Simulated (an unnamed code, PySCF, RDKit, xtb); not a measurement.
# Isomers of CH8N3V, a sample narrowed down, part 2 of 2

Which of a sample of isomers of CH8N3V is the most stable in the gas at 298.15 K, and what are its properties? The sample is small against all isomers, and the most stable one of this formula need not be in it. One structure proposed beforehand is put among the starts (marked given), to see whether the search confirms or beats it.

xtb, the unnamed code and PySCF; isolated molecules. Earlier steps stand in the parts before.

## (12) Putting it together

Energies in kcal/mol from c979a; G adds the thermal terms to the CCSD(T)/def2-SVP energy. The columns left of the relaxed level are at the tight-binding geometries.

```
label                        SMILES     spin  r2SCAN-D4/def2-SVP  PBE0-D4/def2-SVP  HF/def2-SVP  MP2/def2-SVP  CCSD(T)/def2-SVP     G  share at equilibrium     T1
c979a   [CH3][V](=[NH])([NH2])[NH2]  singlet                 0.0               0.0          0.0           0.0               0.0   0.0               100.0 %  0.027
 c289  [CH2][V]([NH])([NH2])[NH3] ‡  singlet                26.9              26.6         24.5          22.2              20.7  19.1               < 0.1 %  0.029
c289t  [CH2][V]([NH])([NH2])[NH3] ‡  triplet                77.0              43.3        -30.1         123.9              48.9  45.7               < 0.1 %  0.070
```

‡ marks the bonded skeleton alone, with all bonds drawn single: no Lewis structure was assigned that passes a check against the bond lengths.

Lowest found: c979a, `[CH3][V](=[NH])([NH2])[NH2]`, a singlet. Bond lengths: C1–V5 2.031 Å, N2–V5 1.596 Å, N3–V5 1.824 Å, N4–V5 1.824 Å, C1–H6 1.105 Å, C1–H7 1.100 Å, C1–H8 1.100 Å, N2–H9 1.017 Å, N3–H10 1.019 Å, N3–H11 1.014 Å, N4–H12 1.019 Å, N4–H13 1.014 Å. Some angles: C1–V5–N2 104.2°, C1–V5–N3 106.8°, C1–V5–N4 106.8°, N2–V5–N3 109.5°, N2–V5–N4 109.5°, N3–V5–N4 119.0°, V5–C1–H6 107.3°, V5–C1–H7 110.7°, V5–C1–H8 110.7°, V5–N2–H9 173.7°.

```xyz
13

C    -1.6610    0.1676   -0.3178
N     0.2530   -1.4002    1.1439
N     1.1323   -0.6265   -1.3950
N     0.8625    1.3271    1.0535
V     0.2889   -0.1510    0.1511
H    -1.6968    1.0292   -1.0093
H    -2.0894   -0.7140   -0.8176
H    -2.2438    0.4049    0.5847
H     0.1197   -2.1956    1.7638
H     1.3645    0.0583   -2.1125
H     1.5136   -1.5343   -1.6394
H     1.0684    2.2022    0.5745
H     1.1086    1.3976    2.0351
```

## (13) Density, orbitals and dipole (PBE0/def2-SVPD)

File input.yaml:

```yaml
crystal:
  periodic: [false, false, false]
  atoms:
    - {symbol: C, position_ang: [-1.660999, 0.167550, -0.317825]}
    - {symbol: N, position_ang: [0.253030, -1.400200, 1.143869]}
    - {symbol: N, position_ang: [1.132253, -0.626501, -1.395012]}
    - {symbol: N, position_ang: [0.862474, 1.327076, 1.053457]}
    - {symbol: V, position_ang: [0.288904, -0.150999, 0.151121]}
    - {symbol: H, position_ang: [-1.696773, 1.029184, -1.009263]}
    - {symbol: H, position_ang: [-2.089391, -0.713994, -0.817640]}
    - {symbol: H, position_ang: [-2.243808, 0.404873, 0.584651]}
    - {symbol: H, position_ang: [0.119710, -2.195622, 1.763807]}
    - {symbol: H, position_ang: [1.364490, 0.058310, -2.112477]}
    - {symbol: H, position_ang: [1.513560, -1.534280, -1.639432]}
    - {symbol: H, position_ang: [1.068432, 2.202217, 0.574536]}
    - {symbol: H, position_ang: [1.108616, 1.397585, 2.035111]}
basis:
  gaussian: {orbitals: def2-SVPD}
hamiltonian: {xc: pbe0}
output: {forces: true, orbitals: {seedname: orbitals}}
```

Launch:

```console
$ dft run input.yaml --threads 2 --pin off --max-ram 6090MiB --events-out events.jsonl --progress --plain --runs-dir runs
```

Output, cut to the lines that bear on the results:

```text
Warning: RAYON_NUM_THREADS=2 ignored (pool sized by the plan → 2); use --threads N
Functional definition: PBE0
  name "PBE0"
[...]
1787 factors; integrals over basis functions are off by at most 1.2e-3 eV
[...]
mean field -31306.94857193 eV, -1150.5091394066 hartree, gradient 7.3e-5 eV, S^2 0.000000; 0 other end points of the search recorded, 0 dependent functions left out
[...]
Atom 8 at     0.119710    -2.195622     1.763807 Å, force     0.030498     0.107078    -0.082056 eV/Å
Atom 9 at     1.364490     0.058310    -2.112477 Å, force    -0.023523    -0.042448     0.070675 eV/Å
Atom 10 at     1.513560    -1.534280    -1.639432 Å, force    -0.038461     0.072013     0.037756 eV/Å
Atom 11 at     1.068432     2.202217     0.574536 Å, force    -0.018251    -0.080569     0.022869 eV/Å
Atom 12 at     1.108616     1.397585     2.035111 Å, force    -0.025137    -0.024322    -0.082966 eV/Å
Dipole moment:     0.277164     0.115036    -0.061251 e Å
```

Wall time 9 s (2 threads of Arm Neoverse V2, shared host); peak memory 0.56 GiB.

## (14) Electronic excitations (TD-PBE0/def2-SVPD)

An in-house driver calls PySCF's response routines at TD-PBE0/def2-SVPD; it has no typed input.

Output:

```text
coarse grid: 47880 points
cycle   1  E = -1150.3252623194  dE =  5.028e-02  |g| = 8.243e-01  |ddm| = 5.453e+00
cycle   2  E = -1149.8818935559  dE =  4.434e-01  |g| = 1.552e+00  |ddm| = 2.977e+00
cycle   3  E = -1150.2031552655  dE = -3.213e-01  |g| = 1.354e+00  |ddm| = 2.803e+00
cycle   4  E = -1150.5010541031  dE = -2.979e-01  |g| = 2.028e-01  |ddm| = 7.473e-01
cycle   5  E = -1150.5064261213  dE = -5.372e-03  |g| = 1.069e-01  |ddm| = 2.626e-01
cycle   6  E = -1150.5090526227  dE = -2.627e-03  |g| = 2.114e-02  |ddm| = 1.126e-01
cycle   7  E = -1150.5091255017  dE = -7.288e-05  |g| = 1.068e-02  |ddm| = 2.182e-02
cycle   8  E = -1150.5091478192  dE = -2.232e-05  |g| = 3.148e-03  |ddm| = 8.128e-03
cycle   9  E = -1150.5091498230  dE = -2.004e-06  |g| = 3.791e-04  |ddm| = 2.654e-03
final grid: 100456 points
cycle  10  E = -1150.5091695040  dE =  7.885e-08  |g| = 9.927e-04  |ddm| = 5.729e-03
cycle  11  E = -1150.5091658293  dE =  3.675e-06  |g| = 4.509e-03  |ddm| = 4.367e-03
cycle  12  E = -1150.5091696731  dE = -3.844e-06  |g| = 3.808e-04  |ddm| = 3.634e-03
cycle  13  E = -1150.5091697063  dE = -3.325e-08  |g| = 5.411e-05  |ddm| = 4.055e-04
cycle  14  E = -1150.5091697069  dE = -5.195e-10  |g| = 3.262e-05  |ddm| = 7.432e-05
cycle  15  E = -1150.5091697071  dE = -2.735e-10  |g| = 1.151e-05  |ddm| = 4.756e-05
converged SCF energy = -1150.5091697071

Static polarisability (au): isotropic 78.660, principal 77.932 78.600 79.448

Singlet excitations
state   eV       nm        f      main configurations
  1   4.0775    304.1   0.00025   H->L 0.81, H-2->L 0.12
  2   4.5362    273.3   0.00162   H->L+1 0.82
  3   4.5434    272.9   0.00036   H-4->L 0.70, H-3->L+1 0.18
  4   4.6029    269.4   0.02511   H-1->L 0.71, H-3->L 0.10, H-2->L+1 0.09
  5   4.7452    261.3   0.00166   H-1->L+1 0.61, H-2->L 0.26
  6   4.8830    253.9   0.00527   H-3->L 0.38, H->L+2 0.29, H-4->L+1 0.09
  7   4.9781    249.1   0.00367   H-3->L+1 0.57, H-2->L 0.18, H-4->L 0.14
  8   5.1393    241.2   0.00675   H->L+2 0.61, H-3->L 0.28

Triplet excitations (Tamm-Dancoff, eV): 3.6436 3.7069 3.8310
```

The roots found:

| excited state | energy (eV) | strength |
| --- | --- | --- |
| 1 | 4.077 | 0.0003 |
| 2 | 4.536 | 0.0016 |
| 3 | 4.543 | 0.0004 |
| 4 | 4.603 | 0.0251 |
| 5 | 4.745 | 0.0017 |
| 6 | 4.883 | 0.0053 |
| 7 | 4.978 | 0.0037 |
| 8 | 5.139 | 0.0067 |

## (15) NMR shieldings (GIAO PBE0/pcSseg-1)

An in-house driver calls PySCF's response routines at GIAO PBE0/pcSseg-1; it has no typed input.

Output:

```text
coarse grid: 47880 points
cycle   1  E = -1150.4441383448  dE =  6.916e-02  |g| = 8.586e-01  |ddm| = 3.442e+00
cycle   2  E = -1150.0499404658  dE =  3.942e-01  |g| = 1.611e+00  |ddm| = 2.102e+00
cycle   3  E = -1150.3257193072  dE = -2.758e-01  |g| = 1.442e+00  |ddm| = 1.706e+00
cycle   4  E = -1150.6238041040  dE = -2.981e-01  |g| = 1.924e-01  |ddm| = 4.515e-01
cycle   5  E = -1150.6266598892  dE = -2.856e-03  |g| = 1.155e-01  |ddm| = 1.059e-01
cycle   6  E = -1150.6295124729  dE = -2.853e-03  |g| = 1.190e-02  |ddm| = 7.009e-02
cycle   7  E = -1150.6295287448  dE = -1.627e-05  |g| = 1.041e-02  |ddm| = 1.029e-02
cycle   8  E = -1150.6295451797  dE = -1.643e-05  |g| = 4.184e-03  |ddm| = 4.294e-03
cycle   9  E = -1150.6295481784  dE = -2.999e-06  |g| = 9.190e-04  |ddm| = 1.937e-03
final grid: 100456 points
cycle  10  E = -1150.6295819598  dE =  2.616e-06  |g| = 4.125e-03  |ddm| = 2.290e-03
cycle  11  E = -1150.6295176359  dE =  6.432e-05  |g| = 2.020e-02  |ddm| = 1.028e-02
cycle  12  E = -1150.6295847416  dE = -6.711e-05  |g| = 4.474e-04  |ddm| = 8.546e-03
cycle  13  E = -1150.6295847886  dE = -4.699e-08  |g| = 4.176e-05  |ddm| = 3.058e-04
cycle  14  E = -1150.6295847889  dE = -2.801e-10  |g| = 3.420e-05  |ddm| = 4.575e-05
cycle  15  E = -1150.6295847892  dE = -3.188e-10  |g| = 6.518e-06  |ddm| = 3.199e-05
converged SCF energy = -1150.6295847892

GIAO shielding tensors (ppm)
atom      isotropic    diamagn.    paramagn.     s11        s22        s33       span
  0 C      149.732     248.254     -98.522    127.555    149.861    171.780     44.225
  1 N     -220.018     330.007    -550.025   -419.105   -412.891    171.942    591.046
  2 N       37.363     322.030    -284.667   -302.190    205.407    208.873    511.063
  3 N       37.363     322.028    -284.665   -302.191    205.408    208.873    511.065
  4 V    -1898.004    1706.560   -3604.564  -2210.230  -1979.446  -1504.335    705.894
  5 H       30.453      29.333       1.120     26.162     32.116     33.082      6.920
  6 H       30.144      28.628       1.516     26.555     30.459     33.418      6.863
  7 H       30.144      28.630       1.514     26.555     30.459     33.418      6.864
  8 H       25.264      32.522      -7.258     21.735     24.487     29.571      7.837
  9 H       23.816      31.750      -7.934     16.813     25.438     29.197     12.384
 10 H       23.860      31.013      -7.152     17.802     26.155     27.625      9.823
 11 H       23.816      31.751      -7.935     16.813     25.438     29.197     12.384
 12 H       23.861      31.015      -7.154     17.802     26.155     27.625      9.823
```

Isotropic shieldings (absolute, not shifts):

```
atoms  shielding (ppm)
   C1            149.7
   N2           -220.0
   N3             37.4
   N4             37.4
   V5          -1898.0
   H6            30.45
   H7            30.14
   H8            30.14
   H9            25.26
  H10            23.82
  H11            23.86
  H12            23.82
  H13            23.86
```

## (16) The cation at the same geometry (PBE0/def2-SVPD)

input.yaml: that of step 13 with these lines changed.

```diff
@@ -4,4 +4,4 @@
     - {symbol: C, position_ang: [-1.660999, 0.167550, -0.317825]}
-    - {symbol: N, position_ang: [0.253030, -1.400200, 1.143869]}
-    - {symbol: N, position_ang: [1.132253, -0.626501, -1.395012]}
+    - {symbol: "N", position_ang: [0.253030, -1.400200, 1.143869]}
+    - {symbol: "N", position_ang: [1.132253, -0.626501, -1.395012]}
     - {symbol: N, position_ang: [0.862474, 1.327076, 1.053457]}
@@ -17,4 +17,9 @@
 basis:
-  gaussian: {orbitals: def2-SVPD}
-hamiltonian: {xc: pbe0}
-output: {forces: true, orbitals: {seedname: orbitals}}
+  gaussian:
+    orbitals: def2-SVPD
+total_charge: 1
+magnetization:
+  spin_polarized: true
+  initial_magnetization: 1
+hamiltonian:
+  xc: {name: PBE0}
```

Launch:

```console
$ dft run input.yaml --threads 2 --pin off --max-ram 6090MiB --events-out events.jsonl --progress --plain --runs-dir runs
```

Output, cut to the lines that bear on the results:

```text
Warning: RAYON_NUM_THREADS=2 ignored (pool sized by the plan → 2); use --threads N
Functional definition: PBE0
  name "PBE0"
[...]
1716 factors; their error is unknown
[...]
mean field -31297.83328555 eV, -1150.1741588108 hartree, gradient 5.2e-6 eV, S^2 0.822567; 14 other end points of the search recorded, 0 dependent functions left out
reference -31297.83333886 eV, -1150.1741607696 hartree; 29, 28 occupied and 149, 150 virtual orbitals, 1716 factors
Total energy: -31297.83333886 eV, -1150.1741607696 hartree
```

Wall time 2.2 min (2 threads of Arm Neoverse V2, shared host); peak memory 0.98 GiB.

Difference from the parent: 9.12 eV.

## (17) The anion at the same geometry (PBE0/def2-SVPD)

input.yaml: that of step 16 with these lines changed.

```diff
@@ -19,3 +19,3 @@
     orbitals: def2-SVPD
-total_charge: 1
+total_charge: -1
 magnetization:
@@ -24,2 +24,4 @@
 hamiltonian:
-  xc: {name: PBE0}
+  xc: pbe0
+scf:
+  lower_state_search: off
```

Launch:

```console
$ dft run input.yaml --threads 2 --pin off --max-ram 6090MiB --events-out events.jsonl --progress --plain --runs-dir runs
```

Output, cut to the lines that bear on the results:

```text
Warning: RAYON_NUM_THREADS=2 ignored (pool sized by the plan → 2); use --threads N
Functional definition: PBE0
  name "PBE0"
[...]
1716 factors; their error is unknown
[...]
mean field -31306.82299201 eV, -1150.5045244297 hartree, gradient 9.5e-6 eV, S^2 0.758505; 0 other end points of the search recorded, 0 dependent functions left out
reference -31306.82305086 eV, -1150.5045265922 hartree; 30, 29 occupied and 148, 149 virtual orbitals, 1716 factors
Total energy: -31306.82305086 eV, -1150.5045265922 hartree
Checks for a lower state left out: stability, starts, cluster_reference, orbital_swaps, neighbouring_geometries, increment
```

Run time: 11 s. Hardware: 2 threads of Arm Neoverse V2, shared host; peak memory 0.59 GiB.

Parent less the species with the added electron: -0.13 eV. In this basis the extra electron isn't bound at this geometry, so the number hangs on the basis; a diffuse state bound by the dipole can't be described by it.

## (18) The triplet at the same geometry (PBE0/def2-SVPD)

File input.yaml:

```yaml
crystal:
  periodic: [false, false, false]
  atoms:
    - symbol: C
      position_ang: [-1.660999, 0.167550, -0.317825]
    - symbol: "N"
      position_ang: [0.253030, -1.400200, 1.143869]
    - symbol: "N"
      position_ang: [1.132253, -0.626501, -1.395012]
    - symbol: "N"
      position_ang: [0.862474, 1.327076, 1.053457]
    - symbol: V
      position_ang: [0.288904, -0.150999, 0.151121]
    - symbol: H
      position_ang: [-1.696773, 1.029184, -1.009263]
    - symbol: H
      position_ang: [-2.089391, -0.713994, -0.817640]
    - symbol: H
      position_ang: [-2.243808, 0.404873, 0.584651]
    - symbol: H
      position_ang: [0.119710, -2.195622, 1.763807]
    - symbol: H
      position_ang: [1.364490, 0.058310, -2.112477]
    - symbol: H
      position_ang: [1.513560, -1.534280, -1.639432]
    - symbol: H
      position_ang: [1.068432, 2.202217, 0.574536]
    - symbol: H
      position_ang: [1.108616, 1.397585, 2.035111]
basis:
  gaussian:
    orbitals: def2-SVPD
magnetization:
  spin_polarized: true
  initial_magnetization: 2
hamiltonian:
  xc: {name: PBE0}
```

Launch:

```console
$ dft run input.yaml --threads 2 --pin off --max-ram 6090MiB --events-out events.jsonl --progress --plain --runs-dir runs
```

Output, cut to the lines that bear on the results:

```text
Warning: RAYON_NUM_THREADS=2 ignored (pool sized by the plan → 2); use --threads N
Functional definition: PBE0
  name "PBE0"
[...]
1716 factors; their error is unknown
[...]
mean field -31303.42274614 eV, -1150.3795676988 hartree, gradient 9.5e-6 eV, S^2 2.008356; 7 other end points of the search recorded, 0 dependent functions left out
reference -31303.42280237 eV, -1150.3795697649 hartree; 30, 28 occupied and 148, 150 virtual orbitals, 1716 factors
Total energy: -31303.42280237 eV, -1150.3795697649 hartree
```

Wall time 56 s (2 threads of Arm Neoverse V2, shared host); peak memory 0.99 GiB.

It lies 3.53 eV above the singlet.

## (19) What came out

This closing draws on all 2 parts.

| quantity | value |
| --- | --- |
| lowest structure found | [CH3][V](=[NH])([NH2])[NH2], singlet |
| next finalist | [CH2][V]([NH])([NH2])[NH3] ‡, singlet, 19.1 kcal/mol higher in G |
| share at equilibrium, among the finalists | 100.0 % |
| funnel | 8 starts, 5 minima at GFN2-xTB from these starts (8 with those found later), 7 screening runs, 3 relaxed, 3 ranked |
| dipole moment (PBE0/def2-SVPD) | 1.47 D |
| HOMO energy (PBE0/def2-SVPD) | -7.34 eV |
| LUMO energy (PBE0/def2-SVPD) | -1.18 eV |
| HOMO–LUMO gap (PBE0/def2-SVPD) | 6.16 eV |
| lowest excitation (TD-PBE0/def2-SVPD) | 4.08 eV (f = 0.000) |
| lowest triplet excitation, same level, Tamm-Dancoff | 3.64 eV |
| vertical ionisation energy | 9.12 eV |
| vertical electron affinity | -0.13 eV (unbound: the value depends on the basis) |
| vertical triplet less singlet | +3.53 eV |

What this shows: The search ends on `[CH3][V](=[NH])([NH2])[NH2]`. Among the finalists first place is clear (19.1 kcal/mol); structures outside the list aren't covered. r2SCAN-D4/def2-SVP, PBE0-D4/def2-SVP and MP2/def2-SVP already put its bonding pattern lowest among the structures in one piece; HF/def2-SVP favours the triplet [CH2][V]([NH])([NH2])[NH3] ‡. A large T1 diagnostic among the finalists warns that one reference determinant may not suffice. It concerns: the winner; the finalist [CH2][V]([NH])([NH2])[NH3] ‡ (singlet); the finalist [CH2][V]([NH])([NH2])[NH3] ‡ (triplet). The structure proposed beforehand is the winner. Lowest found is not proven lowest: the search is finite, and each finalist counts with one conformer. Only 1 drawn pattern was tried, so whole families of isomers are missing, and the result ranks this sample alone. The lowest isomer need not be the one that is made and kept in a bottle, which depends on barriers.

‡ marks the bonded skeleton alone, with all bonds drawn single: no Lewis structure was assigned that passes a check against the bond lengths.
